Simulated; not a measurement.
**CdClO4 (element-swapped structure): how the settings move a single-point run**

Question: which choices in the input matter for CdClO4 (element-swapped structure)?

Program: an electronic-structure code. Level of theory: reference: DFT r2SCAN, plane waves, PAW, scalar-relativistic, no spin polarisation. These are calculated values, not measurements.

## 1. The starting structure

Symmetry: F-43m, No. 216, cubic system. Conventional cell: a = 7.118 Å, b = 7.118 Å, c = 7.118 Å, α = 90.00°, β = 90.00°, γ = 90.00°. Around Cd (site symmetry -43m) lie 12 O at 2.95 Å. Cl (site symmetry -43m) is surrounded by 4 O at 1.57 Å. Around O (site symmetry 3m) lie 1 Cl at 1.57 Å.

As a file:

```xyz
6
Lattice="0.0000 3.5591 3.5591 3.5591 0.0000 3.5591 3.5591 3.5591 0.0000" Properties=species:S:1:pos:R:3 pbc="T T T"
Cd    3.5591    3.5591    3.5591
Cl    0.0000    0.0000    0.0000
O     0.9040    0.9040    0.9040
O     0.9040    2.6551    2.6551
O     2.6551    2.6551    0.9040
O     2.6551    0.9040    2.6551
```

## 2. Baseline

The input, input.yaml:

```yaml
crystal:
  lattice:
    - [0.0, 3.55914, 3.55914]
    - [3.55914, 0.0, 3.55914]
    - [3.55914, 3.55914, 0.0]
  atoms:
    - { symbol: Cd, position: [0.5, 0.5, 0.5] }
    - { symbol: Cl, position: [0.0, 0.0, 0.0] }
    - { symbol: O, position: [0.127, 0.127, 0.127] }
    - { symbol: O, position: [0.619, 0.127, 0.127] }
    - { symbol: O, position: [0.127, 0.127, 0.619] }
    - { symbol: O, position: [0.127, 0.619, 0.127] }
  symmetry: { tolerance: 0.0003 }
kpoints:
  mp_grid: { grid: [5, 5, 5], shift: [0, 0, 0] }
magnetization:
  spin_polarized: false
scf:
  occupations: { method: cold, width: 0.0154 }
hamiltonian:
  pseudopotentials: { kind: paw }
  xc: r2scan
basis:
  ecutwfc: 500
output:
  forces: true
  stress: true
  eigenvalues: true
```

Run with:

```console
> dft run input.yaml --threads 1 --pin off --max-ram 2560MiB --backend cpu --events-out ev --progress --plain --runs-dir out
```

The program printed, cut to the lines that bear on the results:

```text
Warning: RAYON_NUM_THREADS=1 ignored (pool sized by the plan → 1); use --threads N
[...]
Pseudopotentials: kind: paw
Pseudopotential: Cd, paw, valence charge 20, recommended cutoff 500 eV (meta_gga), Cd.paw
Pseudopotential: Cl, paw, valence charge 7, recommended cutoff 500 eV (meta_gga), Cl.paw
Pseudopotential: O, paw, valence charge 6, recommended cutoff 500 eV (meta_gga), O.paw
Functional definition: r2SCAN
[...]
Crystal: 6 atoms, lattice volume = 90.171 Å³
Basis set: ecut = 500 eV, 2277 PW (Γ), exchange–correlation on 160×160×160 points (64 copies of the dense FFT grid, shifted against one another)
Bands: 32, of which v1, the nominal top of the filled ones, is band 26 counted from 1 (25 counted from 0)
Symmetry: 24 space group operations
Space group: F-43m (ITA 216), of the structure as read, at distance tolerance 1.3e-3 Å
k-points: 10 of 125 (time reversal used)
[...]
SCF iter   1: F=—  HF=-11614.005129 eV  |F-HF|=—  |Δ(HF+E_count)|=         —  Δρ=1.31e-2  dr2=1.93e-1  dr2_τ=3.68e-1  ethr=1.77e-3  ⟨swp⟩=6.5  Hψ=1522  notcnv=0
[...]
SCF iter   9: F=-11614.024570 eV  HF=-11614.024570 eV  |F-HF|=5.75e-9  |Δ(HF+E_count)|=   8.36e-8  S|Δr|=    0.00e0  Δρ=4.48e-6  dr2=1.90e-8  dr2_τ=2.47e-9  ethr=1.96e-10  ⟨swp⟩=7.8  Hψ=1364  notcnv=0
[...]
SCF converged after 9 iterations
Stability not checked: this state was not tested for a lower state beside it, because cold or Methfessel-Paxton smearing, or corrected tetrahedra, fill the levels in a way that the test cannot read (fill_not_monotonic; see scf.lower_state_search)
Free energy (F): -11614.024570 eV
[...]
E sigma→0 (E₀):  -11614.024341 eV
Entropy (-TS):   -0.000689 eV (-0.115 meV/atom)
Fermi energy:    6.823086 eV
[...]
--- Forces (eV/Å), atoms counted from 1 ---
  atom   1  Cd     0.00000000    -0.00000000     0.00000000
  atom   2  Cl     0.00000000    -0.00000000    -0.00000000
  atom   3  O     -2.47589473    -2.47589473    -2.47589473
  atom   4  O     -2.47589473     2.47589473     2.47589473
  atom   5  O      2.47589473     2.47589473    -2.47589473
  atom   6  O      2.47589473    -2.47589473     2.47589473
[...]
--- Stress (GPa, compression-positive) ---
       -9.506940       0.000000      -0.000000
        0.000000      -9.506940       0.000000
       -0.000000       0.000000      -9.506940
  P = ⅓ Tr σ = -9.5069 GPa (-95.069 kbar)
--- Band table (eV; the first three rows and the last of 10) ---
[...]
```

Wall time 10 s (1 thread of Arm Neoverse V1, shared host); peak memory 0.58 GiB.

## 3. Changing settings: spin_polarized true

Edit input.yaml of step 2 so:

```diff
@@ -16,3 +16,3 @@
 magnetization:
-  spin_polarized: false
+  spin_polarized: true
 scf:
```

Run with:

```console
> dft run input.yaml --threads 1 --pin off --max-ram 2560MiB --backend cpu --events-out ev --progress --plain --runs-dir out
```

The program printed, cut to the lines that bear on the results:

```text
Warning: RAYON_NUM_THREADS=1 ignored (pool sized by the plan → 1); use --threads N
[...]
Pseudopotentials: kind: paw
Pseudopotential: Cd, paw, valence charge 20, recommended cutoff 500 eV (meta_gga), Cd.paw
Pseudopotential: Cl, paw, valence charge 7, recommended cutoff 500 eV (meta_gga), Cl.paw
Pseudopotential: O, paw, valence charge 6, recommended cutoff 500 eV (meta_gga), O.paw
Functional definition: r2SCAN
[...]
Crystal: 6 atoms, lattice volume = 90.171 Å³
Basis set: ecut = 500 eV, 2277 PW (Γ), exchange–correlation on 160×160×160 points (64 copies of the dense FFT grid, shifted against one another)
Bands: 32, of which v1, the nominal top of the filled ones, is band 26 counted from 1 (25 counted from 0)
Symmetry: 24 space group operations
Space group: F-43m (ITA 216), of the structure as read, at distance tolerance 1.3e-3 Å
k-points: 10 of 125 (time reversal used)
[...]
Free energy (F): -11614.027949 eV
[...]
E sigma→0 (E₀):  -11614.027937 eV
Entropy (-TS):   -0.000035 eV (-0.006 meV/atom)
Fermi energy:    6.632864 eV
[...]
--- Forces (eV/Å), atoms counted from 1 ---
  atom   1  Cd     0.00000000    -0.00000000    -0.00000000
  atom   2  Cl     0.00000000    -0.00000000    -0.00000000
  atom   3  O     -2.52142186    -2.52142186    -2.52142186
  atom   4  O     -2.52142186     2.52142186     2.52142186
  atom   5  O      2.52142186     2.52142186    -2.52142186
  atom   6  O      2.52142186    -2.52142186     2.52142186
[...]
--- Stress (GPa, compression-positive) ---
       -8.976772      -0.000000      -0.000000
        0.000000      -8.976772       0.000000
       -0.000000       0.000000      -8.976772
  P = ⅓ Tr σ = -8.9768 GPa (-89.768 kbar)
--- Band table (eV; the first three rows and the last of 20) ---
[...]
```

Run time: 23 s. Hardware: 1 thread of Arm Neoverse V1, shared host; peak memory 0.61 GiB.

Changing the spin polarisation moves the energy by -0.6 meV/atom, and the pressure goes from -9.5 to -9.0 GPa, the absolute moment goes from 0.00 to 0.80 μB and the largest force goes from 4.29 to 4.37 eV/Å. The runs ended in different states; this one is the lower. Cost: 13 SCF cycles against 9, 23 s against 10 s.

## 4. Changed: ecutwfc 550 eV

Edit input.yaml of step 2 so:

```diff
@@ -23,3 +23,3 @@
 basis:
-  ecutwfc: 500
+  ecutwfc: "550 eV"
 output:
```

Run with:

```console
> dft run input.yaml --threads 1 --pin off --max-ram 2560MiB --backend cpu --events-out ev --progress --plain --runs-dir out
```

The program printed, cut to the lines that bear on the results:

```text
Warning: RAYON_NUM_THREADS=1 ignored (pool sized by the plan → 1); use --threads N
[...]
Pseudopotentials: kind: paw
Pseudopotential: Cd, paw, valence charge 20, recommended cutoff 500 eV (meta_gga), Cd.paw
Pseudopotential: Cl, paw, valence charge 7, recommended cutoff 500 eV (meta_gga), Cl.paw
Pseudopotential: O, paw, valence charge 6, recommended cutoff 500 eV (meta_gga), O.paw
Functional definition: r2SCAN
[...]
Crystal: 6 atoms, lattice volume = 90.171 Å³
Basis set: ecut = 550 eV, 2685 PW (Γ), exchange–correlation on 160×160×160 points (64 copies of the dense FFT grid, shifted against one another)
Bands: 32, of which v1, the nominal top of the filled ones, is band 26 counted from 1 (25 counted from 0)
Symmetry: 24 space group operations
Space group: F-43m (ITA 216), of the structure as read, at distance tolerance 1.3e-3 Å
k-points: 10 of 125 (time reversal used)
[...]
SCF converged after 9 iterations
Stability not checked: this state was not tested for a lower state beside it, because cold or Methfessel-Paxton smearing, or corrected tetrahedra, fill the levels in a way that the test cannot read (fill_not_monotonic; see scf.lower_state_search)
Free energy (F): -11614.031238 eV
[...]
E sigma→0 (E₀):  -11614.031008 eV
Entropy (-TS):   -0.000689 eV (-0.115 meV/atom)
Fermi energy:    6.822743 eV
[...]
--- Forces (eV/Å), atoms counted from 1 ---
  atom   1  Cd     0.00000000    -0.00000000     0.00000000
  atom   2  Cl     0.00000000    -0.00000000     0.00000000
  atom   3  O     -2.47637739    -2.47637739    -2.47637739
  atom   4  O     -2.47637739     2.47637739     2.47637739
  atom   5  O      2.47637739     2.47637739    -2.47637739
  atom   6  O      2.47637739    -2.47637739     2.47637739
[...]
--- Stress (GPa, compression-positive) ---
       -9.509358       0.000000      -0.000000
       -0.000000      -9.509358       0.000000
       -0.000000       0.000000      -9.509358
  P = ⅓ Tr σ = -9.5094 GPa (-95.094 kbar)
--- Band table (eV; the first three rows and the last of 10) ---
[...]
```

It took 11 s on 1 thread of Arm Neoverse V1, shared host; peak memory 0.58 GiB.

Changing the cutoff moves the energy by -1.1 meV/atom. More plane waves (550 against 500 eV) lower the energy, so the reference carries about that much basis error.

## 5. Changed: chi_scale 0.3, dispersion d4

Edit input.yaml of step 2 so:

```diff
@@ -19,2 +19,3 @@
   occupations: { method: cold, width: 0.0154 }
+  initial_density: { chi_scale: 0.3 }
 hamiltonian:
@@ -22,2 +23,3 @@
   xc: r2scan
+  dispersion: d4
 basis:
```

Run with:

```console
> dft run input.yaml --threads 1 --pin off --max-ram 2560MiB --backend cpu --events-out ev --progress --plain --runs-dir out
```

The program printed, cut to the lines that bear on the results:

```text
Warning: RAYON_NUM_THREADS=1 ignored (pool sized by the plan → 1); use --threads N
[...]
Pseudopotentials: kind: paw
Pseudopotential: Cd, paw, valence charge 20, recommended cutoff 500 eV (meta_gga), Cd.paw
Pseudopotential: Cl, paw, valence charge 7, recommended cutoff 500 eV (meta_gga), Cl.paw
Pseudopotential: O, paw, valence charge 6, recommended cutoff 500 eV (meta_gga), O.paw
Functional definition: r2SCAN
[...]
Crystal: 6 atoms, lattice volume = 90.171 Å³
Basis set: ecut = 500 eV, 2277 PW (Γ), exchange–correlation on 160×160×160 points (64 copies of the dense FFT grid, shifted against one another)
Bands: 32, of which v1, the nominal top of the filled ones, is band 26 counted from 1 (25 counted from 0)
Symmetry: 24 space group operations
Space group: F-43m (ITA 216), of the structure as read, at distance tolerance 1.3e-3 Å
k-points: 10 of 125 (time reversal used)
[...]
Stability not checked: this state was not tested for a lower state beside it, because cold or Methfessel-Paxton smearing, or corrected tetrahedra, fill the levels in a way that the test cannot read (fill_not_monotonic; see scf.lower_state_search)
Free energy (F): -11614.489441 eV
[...]
E sigma→0 (E₀):  -11614.489211 eV
Entropy (-TS):   -0.000689 eV (-0.115 meV/atom)
Fermi energy:    6.823157 eV
[...]
--- Forces (eV/Å), atoms counted from 1 ---
  atom   1  Cd     0.00000000    -0.00000000    -0.00000000
  atom   2  Cl     0.00000000    -0.00000000     0.00000000
  atom   3  O     -2.47862857    -2.47862857    -2.47862857
  atom   4  O     -2.47862857     2.47862857     2.47862857
  atom   5  O      2.47862857     2.47862857    -2.47862857
  atom   6  O      2.47862857    -2.47862857     2.47862857
[...]
--- Stress (GPa, compression-positive) ---
      -10.304996       0.000000      -0.000000
        0.000000     -10.304996       0.000000
       -0.000000       0.000000     -10.304996
  P = ⅓ Tr σ = -10.3050 GPa (-103.050 kbar)
--- Band table (eV; the first three rows and the last of 10) ---
[...]
```

Wall time 15 s (1 thread of Arm Neoverse V1, shared host); peak memory 0.56 GiB.

The energy moves by -77.5 meV/atom, nearly all of it the dispersion term itself (-77.5 meV/atom); that offset belongs to the model and is no gain or loss of stability; the pressure goes from -9.5 to -10.3 GPa.

## 6. Variant: occupations.method fermi_dirac, occupations.width 0.005, n_extra_bands 16, accuracy medium

Edit input.yaml of step 2 so:

```diff
@@ -18,3 +18,4 @@
 scf:
-  occupations: { method: cold, width: 0.0154 }
+  occupations: { method: fermi_dirac, width: 0.005 }
+  n_extra_bands: 16
 hamiltonian:
@@ -28 +29,6 @@
   eigenvalues: true
+  write_density: true
+  write_potential: true
+  elf: true
+  volumetric_format: npy
+accuracy: medium
```

Run with:

```console
> dft run input.yaml --threads 1 --pin off --max-ram 2560MiB --backend cpu --events-out ev --progress --plain --runs-dir out
```

The program printed, cut to the lines that bear on the results:

```text
Warning: RAYON_NUM_THREADS=1 ignored (pool sized by the plan → 1); use --threads N
scf.n_extra_bands = 16 over 26 filled bands (N_el = 51.0): the run solves 42 bands
[...]
Pseudopotentials: kind: paw
Pseudopotential: Cd, paw, valence charge 20, recommended cutoff 500 eV (meta_gga), Cd.paw
Pseudopotential: Cl, paw, valence charge 7, recommended cutoff 500 eV (meta_gga), Cl.paw
Pseudopotential: O, paw, valence charge 6, recommended cutoff 500 eV (meta_gga), O.paw
Functional definition: r2SCAN
[...]
Crystal: 6 atoms, lattice volume = 90.171 Å³
Basis set: ecut = 500 eV, 2277 PW (Γ), exchange–correlation on 160×160×160 points (64 copies of the dense FFT grid, shifted against one another)
Bands: 42, of which v1, the nominal top of the filled ones, is band 26 counted from 1 (25 counted from 0)
Symmetry: 24 space group operations
Space group: F-43m (ITA 216), of the structure as read, at distance tolerance 1.3e-3 Å
[...]
SCF iter   9: F=-11614.024679 eV  HF=-11614.024679 eV  |F-HF|=5.46e-9  |Δ(HF+E_count)|=   1.14e-7  Δρ=4.30e-6  dr2=1.75e-8  dr2_τ=1.62e-9  ethr=1.96e-10  ⟨swp⟩=15.2  Hψ=3181  notcnv=0
[...]
SCF converged after 9 iterations
Free energy (F): -11614.024679 eV
[...]
E sigma→0 (E₀):  -11614.024280 eV
Entropy (-TS):   -0.000798 eV (-0.133 meV/atom)
Fermi energy:    6.821571 eV
[...]
--- Forces (eV/Å), atoms counted from 1 ---
  atom   1  Cd     0.00000000    -0.00000000     0.00000000
  atom   2  Cl     0.00000000    -0.00000000     0.00000000
  atom   3  O     -2.47590345    -2.47590345    -2.47590345
  atom   4  O     -2.47590345     2.47590345     2.47590345
  atom   5  O      2.47590345     2.47590345    -2.47590345
  atom   6  O      2.47590345    -2.47590345     2.47590345
[...]
--- Stress (GPa, compression-positive) ---
       -9.506988       0.000000      -0.000000
        0.000000      -9.506988       0.000000
       -0.000000       0.000000      -9.506988
  P = ⅓ Tr σ = -9.5070 GPa (-95.070 kbar)
--- Band table (eV; the first three rows and the last of 10) ---
[...]
```

Run time: 15 s. Hardware: 1 thread of Arm Neoverse V1, shared host; peak memory 0.57 GiB.

Changing the smearing, band count and accuracy level hardly moves the energy: 0.0 meV/atom.

## 7. Side by side

| run | ending | energy change | pressure (GPa) | gap (eV) | abs. moment (μB) | force (eV/Å) | cycles | time |
| --- | --- | --- | --- | --- | --- | --- | --- | --- |
| reference | converged | 0 | -9.5 | 0.00 | 0.00 | 4.29 | 9 | 10 s |
| 1: spin_polarized true | converged | -0.6 meV/atom | -9.0 | - | 0.80 | 4.37 | 13 | 23 s |
| 2: ecutwfc 550 eV | converged | -1.1 meV/atom | -9.5 | 0.00 | 0.00 | 4.29 | 9 | 11 s |
| 3: chi_scale 0.3, dispersion d4 | converged | -77.5 meV/atom (offset of the dispersion model) | -10.3 | 0.00 | 0.00 | 4.29 | 11 | 15 s |
| 4: occupations.method fermi_dirac, occupations.width 0.005, n_extra_bands 16, accuracy medium | converged | 0.0 meV/atom (σ→0) | -9.5 | 0.00 | 0.00 | 4.29 | 9 | 15 s |

Times don't compare one to one where runs were asked for different outputs or read a saved state (see the inputs); cycles may leave out searches for a lower state.

Residual by cycle in the longest SCF loop of each run; runs are numbered as in the table. The quantity is the density residual dr2, in eV.

| cycle | reference | run 1 | run 2 | run 3 | run 4 |
| --- | --- | --- | --- | --- | --- |
| 1 | 0.193 | 30.8 | 0.193 | 396 | 0.197 |
| 2 | 0.0281 | 2.3 | 0.028 | 72.5 | 0.0285 |
| 3 | 0.0263 | 0.321 | 0.0263 | 2.79 | 0.0267 |
| 4 | 0.0136 | 0.316 | 0.0135 | 0.644 | 0.0139 |
| 5 | 0.00584 | 0.12 | 0.00586 | 0.0678 | 0.00637 |
| 6 | 5.8e-4 | 0.0384 | 5.8e-4 | 0.0073 | 7.1e-4 |
| 8 | 4.7e-7 | 4.1e-5 | 4.8e-7 | 5.8e-5 | 4.5e-7 |
| 9 | 1.9e-8 | 2.0e-6 | 1.9e-8 | 2.4e-6 | 1.8e-8 |
| 10 | - | 7.1e-8 | - | 1.1e-7 | - |
| 11 | - | 3.1e-9 | - | 3.1e-9 | - |
| 12 | - | 6.8e-10 | - | - | - |
| 13 | - | 3.0e-10 | - | - | - |

**Reading.** The pressure spans -10.3 to -9.0 GPa over the reference and the converged variants.

The reference has limits of its own: it is run without spin, though an odd electron count or open d shells could carry moments; its mesh is coarse for a cell with so small a gap or none; the cell is far from equilibrium (-10 GPa, forces up to 4.3 eV/Å), so its values aren't those of the relaxed material; the structure is made up and not relaxed.
